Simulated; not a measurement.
# KI (Fm-3m): how far a G0W0 gap depends on its settings, part 2 of 3

unnamed code, plane waves. The steps go on from the part before.

## Step 3: From HSE06, 60 empty bands, 80 eV

The input, input.yaml:

```yaml
crystal:
  lattice:
    - [0.0, 3.544284298, 3.544284298]
    - [3.544284298, 0.0, 3.544284298]
    - [3.544284298, 3.544284298, 0.0]
  atoms:
    - { symbol: K, position: [0.0, 0.0, 0.0] }
    - { symbol: I, position: [0.5, 0.5, 0.5] }
kpoints:
  mp_grid: { grid: [2, 2, 2] }
hamiltonian:
  xc: hse06
scf:
  occupations: { method: fixed }
gw:
  n_empty_bands: 60
  ecut_chi: 80
  qp_bands: [v1, c1]
  qp_kpoints: band_edges
  screening: { model: contour_deformation }
```

Launch:

```console
> dft run input.yaml --threads 4 --pin off --max-ram 3686MiB --backend cpu --events-out ev --progress --plain --runs-dir out
```

Log:

```text
Warning: RAYON_NUM_THREADS=4 ignored (pool sized by the plan → 4); use --threads N
exact exchange: scf.exx.singularity resolves to wigner_seitz, which cuts the screened interaction at the faces of the exchange supercell's Wigner-Seitz cell, so that each pair interacts once, at the shortest of its separations (the periodic images that this leaves out come, for a point-like exchange hole, to about 0.014 eV on a filled level). The cut falls within the interaction's reach, and what an exchange supercell this small leaves in the energy, the band gaps and, where it is computed, the pressure is not bounded here. The exchange supercell (the smallest cell that an SCF of this deck is solved on times the 2×2×2 mesh of the exchange sum) has its nearest image at L = 10.02 Å, 2.08 times the interaction's range 1/ω = 4.81 Å. A denser mesh of the exchange sum (kpoints.mp_grid; where a k-mesh is refused, the cell repeated along its short axes), shrinks what is left. The k-mesh (kpoints.mp_grid) can leave an error of its own, as it does under a semilocal functional: two runs of this structure under PBE, one on that k-mesh and one on a denser one or on the cell repeated (per cell), show about how large it is in the energy; in a metal the hybrid's can be larger than they show. Converge the k-mesh under the hybrid itself. See scf.exx.q_mesh
Engine: dft, aarch64-unknown-linux-gnu
Pseudopotentials: kind: paw
Pseudopotential: K, paw, valence charge 9, recommended cutoff 420 eV (normal), K.paw
Pseudopotential: I, paw, valence charge 17, recommended cutoff 420 eV (normal), I.paw
Functional definition: HSE06
  parameter a = 0.25
  parameter omega = 0.11/bohr
  exchange = pbe_x - a*pbe_x_sr(omega) + a*exact_x_sr(omega)
  correlation = pbe_c
davidson cushion auto → on  (no smearing: the cushion is to keep the highest requested band from converging to the state above it; pin scf.eigensolver.cushion to override)
Crystal: 2 atoms, lattice volume = 89.046 Å³
Basis set: ecut = 420 eV, 1807 PW (Γ)
Bands: 17, of which v1, the nominal top of the filled ones, is band 13 counted from 1 (12 counted from 0)
Symmetry: 48 space group operations
Space group: Fm-3m (ITA 225), of the structure as read, at distance tolerance 4.5e-5 Å
k-points: 3 of 8
Non-local potential: K, projectors of the file, l = 0: 3, l = 1: 2, l = 2: 2
Non-local potential: I, projectors of the file, l = 0: 2, l = 1: 2, l = 2: 2, l = 3: 2
PAW form: soft (Blöchl's): semilocal exchange-correlation on the pseudo side does not see the compensation charge
PAW frozen core: K, regenerated for the run's functional, and the local potential with it (the file was generated under x = pbe(κ = 0.804, μ = 0.2195149727645171), c = pbe(β = 0.06672455060314922))
PAW frozen core: I, regenerated for the run's functional, and the local potential with it (the file was generated under x = pbe(κ = 0.804, μ = 0.2195149727645171), c = pbe(β = 0.06672455060314922))
PAW one-centre angular grid: K, 110 points (default); XC on 64 Gauss nodes
PAW one-centre angular grid: I, 590 points (default); XC on 96 Gauss nodes
Initial density: superposition of atomic densities (neutral atoms: chi_scale 0, normalization atom), corrected by the library's trained network
Initial wavefunctions: pseudopotential atomic-orbital guess
Functional: x = pbe(κ = 0.804, μ = 0.2195149727645171), c = pbe(β = 0.06672455060314922), warm-up for x = pbe(κ = 0.804, μ = 0.2195149727645171) + 0.25 (exact − pbe) at short range (hse, ω = 0.20786987370883472 Å⁻¹), c = pbe(β = 0.06672455060314922); HSE06 as pw.x's `hse` composes it (authors' and Libxc's form: `xc: wpbeh`)
SCF iter   1: F=—  HF=-9053.547029 eV  |F-HF|=—  |Δ(HF+E_count)|=         —  Δρ=1.46e-3  dr2=5.50e-3  ethr=1.77e-3  ⟨swp⟩=14.3  Hψ=265  notcnv=0
preconditioner: auto → none  [insulator: Δε(μ)=3.936 eV  Ē_g=13.906 eV  n_scr=14 (ndim 8)  ℏωp=14.7 eV  f_vac=0.141]
iter 2 solved again at ethr=1.13e-6 eV; its pass at ethr=2.12e-5 eV (dr2=2.93e-4 eV) is discarded
SCF iter   2: F=-9053.546685 eV  HF=-9053.546491 eV  |F-HF|=1.93e-4  |Δ(HF+E_count)|=   5.37e-4  Δρ=4.76e-4  dr2=2.90e-4  ethr=1.13e-6  ⟨swp⟩=4.0  Hψ=302  notcnv=0  defer=2
SCF 1 stopped early in 2 iterations: F = -9053.546685 eV  dr2 = 2.90e-4
Initial density: handed on by an earlier stage of this run
Initial wavefunctions: those handed on with the density
Functional: x = pbe(κ = 0.804, μ = 0.2195149727645171) + 0.25 (exact − pbe) at short range (hse, ω = 0.20786987370883472 Å⁻¹), c = pbe(β = 0.06672455060314922); HSE06 as pw.x's `hse` composes it (authors' and Libxc's form: `xc: wpbeh`)
Exchange kernel: α = 0.2500, screened, ω = 0.2079 Å⁻¹, Wigner–Seitz truncation, v(0) = 859.4277 eV·Å³, q-mesh 2×2×2, nearest image of the exchange supercell L = 10.02 Å, pair-density grid 18×18×18, without the augmentation charges, whose exchange is taken in its separable form by FFT convolution over the k-point mesh (sized by the pseudopotential files, 30×30×30 at the most), smooth part of the exact exchange by density-matrix convolution
Frozen-core exchange: fock
SCF iter   1: F=—  HF=-9059.292707 eV  |F-HF|=—  |Δ(HF+E_count)|=         —  Δρ=1.80e-3  dr2=3.20e-3  ethr=1.12e-5  ⟨swp⟩=8.3  Hψ=241  notcnv=0
preconditioner: auto → none  [insulator: Δε(μ)=4.945 eV  Ē_g=15.533 eV  n_scr=14 (ndim 8)  ℏωp=14.7 eV  f_vac=0.151]
SCF iter   2: F=—  HF=-9059.292523 eV  |F-HF|=—  |Δ(HF+E_count)|=   1.84e-4  Δρ=8.44e-4  dr2=6.48e-4  ethr=1.12e-5  ⟨swp⟩=3.3  Hψ=130  notcnv=0
SCF iter   3: F=—  HF=-9059.294753 eV  |F-HF|=—  |Δ(HF+E_count)|=   2.23e-3  Δρ=2.50e-4  dr2=6.75e-5  ethr=1.90e-6  ⟨swp⟩=5.0  Hψ=170  notcnv=0
SCF iter   4: F=—  HF=-9059.294755 eV  |F-HF|=—  |Δ(HF+E_count)|=   1.44e-6  Δρ=5.36e-5  dr2=3.09e-6  ethr=2.41e-7  ⟨swp⟩=4.0  Hψ=144  notcnv=0
SCF iter   5: F=-9059.294782 eV  HF=-9059.294782 eV  |F-HF|=8.71e-8  |Δ(HF+E_count)|=   2.70e-5  Δρ=2.82e-5  dr2=4.49e-7  ethr=4.56e-9  ⟨swp⟩=6.3  Hψ=191  notcnv=0  defer=5
SCF 2 stopped early in 5 iterations: F = -9059.294782 eV  dr2 = 4.49e-7
hybrid outer 1: dexx = +2.373e-3 eV, tail = 7.36e-6 eV
Exchange kernel: α = 0.2500, screened, ω = 0.2079 Å⁻¹, Wigner–Seitz truncation, v(0) = 859.4277 eV·Å³, q-mesh 2×2×2, nearest image of the exchange supercell L = 10.02 Å, pair-density grid 18×18×18, without the augmentation charges, whose exchange is taken in its separable form by FFT convolution over the k-point mesh (sized by the pseudopotential files, 30×30×30 at the most), smooth part of the exact exchange by density-matrix convolution
Frozen-core exchange: fock
SCF iter   1: F=—  HF=-9059.294777 eV  |F-HF|=—  |Δ(HF+E_count)|=         —  Δρ=2.82e-5  dr2=4.24e-7  ethr=1.42e-7  ⟨swp⟩=3.3  Hψ=129  notcnv=0
preconditioner: auto → none  [insulator: Δε(μ)=4.960 eV  Ē_g=15.547 eV  n_scr=14 (ndim 8)  ℏωp=14.7 eV  f_vac=0.169]
SCF iter   2: F=-9059.294776 eV  HF=-9059.294776 eV  |F-HF|=1.03e-8  |Δ(HF+E_count)|=   1.50e-7  Δρ=1.12e-5  dr2=4.34e-8  ethr=1.51e-9  ⟨swp⟩=4.7  Hψ=159  notcnv=0
SCF 3 converged in 2 iterations: F = -9059.294776 eV  dr2 = 4.34e-8
hybrid outer 2: dexx = +6.455e-8 eV, tail = 9.62e-8 eV, Δε = 2.11e-3 eV (about 3.24e-4 eV left of the loop's levels)
NSCF: frozen V_eff on 3 k-points
Exchange-term sweep: 0 of 3 (spin, k) points
Exchange-term sweep: 1 of 3 (spin, k) points
Exchange-term sweep: 2 of 3 (spin, k) points
Exchange-term sweep: 3 of 3 (spin, k) points
G₀W₀ screening: q 1/3
G₀W₀ screening: q 2/3
G₀W₀ screening: q 3/3
G₀W₀ self-energy: k 1/3
G₀W₀ self-energy: k 2/3
G₀W₀ self-energy: k 3/3
NSCF: frozen V_eff on 1 k-points
NSCF: frozen V_eff on 1 k-points
hybrid SCF converged: 2 outer / 7 inner (+2 warm-up), last move |dexx| = 6.46e-8 eV, tail = 9.62e-8 eV
Stability not checked: this state was not tested for a lower state beside it, because the functional holds exact exchange (a hybrid, or Hartree-Fock), whose exchange loop this test does not read (fock_operator; see scf.lower_state_search)
Free energy (F): -9059.294777 eV
Frozen-core exchange: fock
Harris-Foulkes:  -9059.294777 eV  (|F-HF|=1.03e-8)
Internal energy: -9059.294777 eV  (E = F + TS)
E sigma→0 (E₀):  -9059.294777 eV
Fermi energy:    1.529276 eV
--- Per-component energies (eV) ---
  E_band       = -575.239210
  E_kinetic    = 443.532680
  E_local      = -2843.473837  (includes V_loc(G=0)·N_el)
  E_nonlocal   = -77.583430
  E_hartree    = 1348.934780
  E_xc         = -211.581547
  E_vxc        = -234.210345  (∫ρ·V_xc dr)
  E_exx        = -74.391402  (= α·E_x^exact, valence–valence)
  E_paw        = -5582.517808  (= ΣΔE_a)
  E_vpaw       = -412.585800  (= ΣTr[D̂ρ^β])
  E_aug_tail   = 0.000007  (compensation charges beyond the density's cutoff)
  E_ewald      = -2061.715570
  E_core_change = -0.498648  (= ΣΔE_core)
  E_smearing   = -0.000000  (= −TS)
  E_closure    = 0.000000  (closes the sum)
  Σ components = -9059.294777   (vs F -9059.294777, Δ=-1.82e-12)
--- Band table (eV) ---
  k-point 0: bands = ["-43.3873", "-43.3873", "-43.3845", "-43.3845", "-43.3845", "-29.3800", "-11.5133", "-11.5133", "-11.5133", "-9.7826", "1.5293", "1.5293", "1.5293", "6.4893", "9.1469"]
  k-point 1: bands = ["-43.3873", "-43.3873", "-43.3845", "-43.3845", "-43.3845", "-29.3781", "-11.6594", "-11.5144", "-11.5144", "-9.4914", "0.1892", "1.1909", "1.1909", "8.0240", "10.3946"]
  k-point 2: bands = ["-43.3873", "-43.3872", "-43.3846", "-43.3846", "-43.3844", "-29.3773", "-11.5589", "-11.5319", "-11.5319", "-9.6268", "0.5036", "1.1498", "1.1498", "7.4704", "8.3243"]
  guard bands above this table: 2 of the run's 17 bands. The solve was not asked for them (output.publish_guard_bands: true or output.eigenvalues: true publishes all)
--- G₀W₀: contour deformation, 5 samples at zero and on the imaginary axis and 1 off it, 8 q-points, 60 empty bands' worth ---
  eigenvalues of the whole cell's RPA ε∞ on this k-mesh (on a slab, of 1 + 4πα/V) = 2.7252, 2.7252, 2.7252; static W/v taken at q = 0 is 0.366940
  bands read: the sum over 73 bands ends inside a degenerate multiplet in 1 slot, whose members it reads at an even weight; the widest, k=0: bands 73 to 75 (counted from 1) at 1/3 each
  gw.qp_kpoints: band_edges: 3 of 3 stored k-points solved, in 1 pass; an edge of the gap read off the rows below is read off those points alone
    ik  band        ε_KS         Σx   Σc(E_QP)       V_xc       Z   E_QP_lin       E_QP  E_QP is
     0    13      1.5293   -17.5679     1.9603   -14.8864  0.8205     0.8020     0.8080  root
     0    14      6.4893    -3.8836    -2.9570    -7.3706  0.8511     7.0222     7.0192  root
     1    13      1.1909   -17.0254     1.9540   -14.3033  0.8199     0.4158     0.4228  root
     1    14      8.0240    -3.3242    -2.8603    -6.6882  0.8487     8.5306     8.5278  root
     2    13      1.1498   -17.1094     1.9601   -14.3624  0.8200     0.3556     0.3629  root
     2    14      7.4704    -2.8610    -2.7969    -6.2726  0.8504     8.0892     8.0851  root
```

Wall time 14 s (4 threads of Arm Neoverse N1, shared host); peak memory 0.51 GiB.

On its 2×2×2 mesh the gap goes from 4.96 eV (HSE06) to 6.21 eV, a shift of +1.25 eV, with 60 empty bands and a screening cutoff of 80 eV. The renormalisation factors Z of the two edge bands lie between 0.82 and 0.85.

## Step 4: From PBE, 45 empty bands, 120 eV

input.yaml, as its differences from that of step 3:

```diff
@@ -11,3 +11,3 @@
 hamiltonian:
-  xc: hse06
+  xc: pbe
 scf:
@@ -15,4 +15,4 @@
 gw:
-  n_empty_bands: 60
-  ecut_chi: 80
+  n_empty_bands: 45
+  ecut_chi: 120
   qp_bands: [v1, c1]
```

Launch:

```console
> dft run input.yaml --threads 4 --pin off --max-ram 3686MiB --backend cpu --events-out ev --progress --plain --runs-dir out
```

Log:

```text
Warning: RAYON_NUM_THREADS=4 ignored (pool sized by the plan → 4); use --threads N
Engine: dft, aarch64-unknown-linux-gnu
Pseudopotentials: kind: paw
Pseudopotential: K, paw, valence charge 9, recommended cutoff 420 eV (normal), K.paw
Pseudopotential: I, paw, valence charge 17, recommended cutoff 420 eV (normal), I.paw
Functional definition: PBE
  parameter kappa = 0.804
  parameter beta = 0.06672455060314922
  exchange = pbe_x(kappa = kappa, mu = beta*pi^2/3)
  correlation = pbe_c(beta = beta)
Crystal: 2 atoms, lattice volume = 89.046 Å³
Basis set: ecut = 420 eV, 1807 PW (Γ)
Bands: 17, of which v1, the nominal top of the filled ones, is band 13 counted from 1 (12 counted from 0)
Symmetry: 48 space group operations
Space group: Fm-3m (ITA 225), of the structure as read, at distance tolerance 4.5e-5 Å
k-points: 3 of 8
Non-local potential: K, projectors of the file, l = 0: 3, l = 1: 2, l = 2: 2
Non-local potential: I, projectors of the file, l = 0: 2, l = 1: 2, l = 2: 2, l = 3: 2
PAW form: soft (Blöchl's): semilocal exchange-correlation on the pseudo side does not see the compensation charge
PAW one-centre angular grid: K, 110 points (default); XC on 64 Gauss nodes
PAW one-centre angular grid: I, 590 points (default); XC on 64 Gauss nodes
Initial density: superposition of atomic densities (neutral atoms: chi_scale 0, normalization atom), corrected by the library's trained network
Initial wavefunctions: pseudopotential atomic-orbital guess
Functional: x = pbe(κ = 0.804, μ = 0.2195149727645171), c = pbe(β = 0.06672455060314922)
SCF iter   1: F=—  HF=-9053.548542 eV  |F-HF|=—  |Δ(HF+E_count)|=         —  Δρ=1.55e-3  dr2=6.62e-3  ethr=1.77e-3  ⟨swp⟩=5.7  Hψ=239  notcnv=0  defer=2
preconditioner: auto → none  [insulator: Δε(μ)=3.937 eV  Ē_g=13.852 eV  n_scr=14 (ndim 8)  ℏωp=14.7 eV  f_vac=0.141  ε∞_Penn≈2.1]
SCF iter   2: F=—  HF=-9053.546723 eV  |F-HF|=—  |Δ(HF+E_count)|=   1.82e-3  Δρ=5.44e-4  dr2=3.02e-4  ethr=2.55e-5  ⟨swp⟩=3.0  Hψ=123  notcnv=0  defer=4
SCF iter   3: F=—  HF=-9053.546833 eV  |F-HF|=—  |Δ(HF+E_count)|=   1.11e-4  Δρ=2.33e-4  dr2=6.49e-5  ethr=1.16e-6  ⟨swp⟩=2.0  Hψ=98  notcnv=0  defer=4
SCF iter   4: F=—  HF=-9053.546920 eV  |F-HF|=—  |Δ(HF+E_count)|=   8.67e-5  Δρ=4.66e-5  dr2=1.73e-6  ethr=2.49e-7  ⟨swp⟩=3.3  Hψ=95  notcnv=0  defer=4
iter 5 did not close the SCF: its close was put off for the readings that it lacked (scf_convergence_deferred on its scf_iter line)
SCF iter   5: F=-9053.546924 eV  HF=-9053.546924 eV  |F-HF|=1.80e-8  |Δ(HF+E_count)|=   3.53e-6  Δρ=5.45e-6  dr2=4.63e-8  ethr=6.64e-9  ⟨swp⟩=3.0  Hψ=97  notcnv=0  defer=4
SCF iter   6: F=-9053.546924 eV  HF=-9053.546924 eV  |F-HF|=1.86e-10  |Δ(HF+E_count)|=   5.12e-9  Δρ=1.17e-6  dr2=8.25e-10  ethr=1.78e-10  ⟨swp⟩=4.7  Hψ=255  notcnv=0
SCF 1 converged in 6 iterations: F = -9053.546924 eV  dr2 = 8.25e-10
NSCF: frozen V_eff on 3 k-points
G₀W₀ screening: q 1/3
G₀W₀ screening: q 2/3
G₀W₀ screening: q 3/3
G₀W₀ self-energy: k 1/3
G₀W₀ self-energy: k 2/3
G₀W₀ self-energy: k 3/3
NSCF: frozen V_eff on 1 k-points
NSCF: frozen V_eff on 1 k-points
SCF converged after 6 iterations
Free energy (F): -9053.546924 eV
Harris-Foulkes:  -9053.546924 eV  (|F-HF|=1.86e-10)
Internal energy: -9053.546924 eV  (E = F + TS)
E sigma→0 (E₀):  -9053.546924 eV
Fermi energy:    2.276574 eV
--- Per-component energies (eV) ---
  E_band       = -521.310864
  E_kinetic    = 443.629602
  E_local      = -2844.483574  (includes V_loc(G=0)·N_el)
  E_nonlocal   = -77.189572
  E_hartree    = 1349.162558
  E_xc         = -263.610752
  E_vxc        = -293.969155  (∫ρ·V_xc dr)
  E_paw        = -5599.339620  (= ΣΔE_a)
  E_vpaw       = -447.622384  (= ΣTr[D̂ρ^β])
  E_aug_tail   = 0.000005  (compensation charges beyond the density's cutoff)
  E_ewald      = -2061.715570
  E_smearing   = -0.000000  (= −TS)
  E_closure    = 0.000000  (closes the sum)
  Σ components = -9053.546924   (vs F -9053.546924, Δ=0.00e0)
--- Band table (eV) ---
  k-point 0: bands = ["-40.3760", "-40.3760", "-40.3735", "-40.3735", "-40.3735", "-26.3564", "-9.8417", "-9.8417", "-9.8417", "-8.1866", "2.2766", "2.2766", "2.2766", "6.1894", "8.7258", "8.7258", "8.7258"]
  k-point 1: bands = ["-40.3759", "-40.3759", "-40.3734", "-40.3734", "-40.3734", "-26.3545", "-9.9710", "-9.8439", "-9.8439", "-7.9283", "0.9668", "1.9437", "1.9437", "7.7658", "9.9250", "10.3727", "10.3727"]
  k-point 2: bands = ["-40.3760", "-40.3759", "-40.3735", "-40.3734", "-40.3734", "-26.3538", "-9.8844", "-9.8590", "-9.8590", "-8.0457", "1.2858", "1.9117", "1.9117", "7.1908", "7.9695", "10.2847", "10.8624"]
--- G₀W₀: contour deformation, 5 samples at zero and on the imaginary axis and 1 off it, 8 q-points, 45 empty bands' worth ---
  eigenvalues of the whole cell's RPA ε∞ on this k-mesh (on a slab, of 1 + 4πα/V) = 3.2113, 3.2113, 3.2113; static W/v taken at q = 0 is 0.311403
  gw.qp_kpoints: band_edges: 3 of 3 stored k-points solved, in 1 pass; an edge of the gap read off the rows below is read off those points alone
    ik  band        ε_KS         Σx   Σc(E_QP)       V_xc       Z   E_QP_lin       E_QP  E_QP is
     0    13      2.2766   -17.5802     2.3804   -14.1474  0.7914     1.2052     1.2242  root
     0    14      6.1894    -3.9939    -3.0977    -7.7689  0.8264     6.8736     6.8667  root
     1    13      1.9437   -16.9876     2.3702   -13.5132  0.7906     0.8183     0.8397  root
     1    14      7.7658    -3.4593    -3.0168    -7.0921  0.8234     8.3877     8.3818  root
     2    13      1.9117   -17.0910     2.3785   -13.5780  0.7906     0.7547     0.7773  root
     2    14      7.1908    -3.0430    -2.9679    -6.8122  0.8250     8.0021     7.9921  root
```

It took 2 s on 4 threads of Arm Neoverse N1, shared host; peak memory 0.34 GiB.

With 45 empty bands and 120 eV for the screening, the 2×2×2 mesh shows 3.91 eV for PBE and 5.64 eV for the quasiparticles (+1.73 eV). The renormalisation factors Z of the two edge bands lie between 0.79 and 0.83.

(Continued in part 3 of 3.)
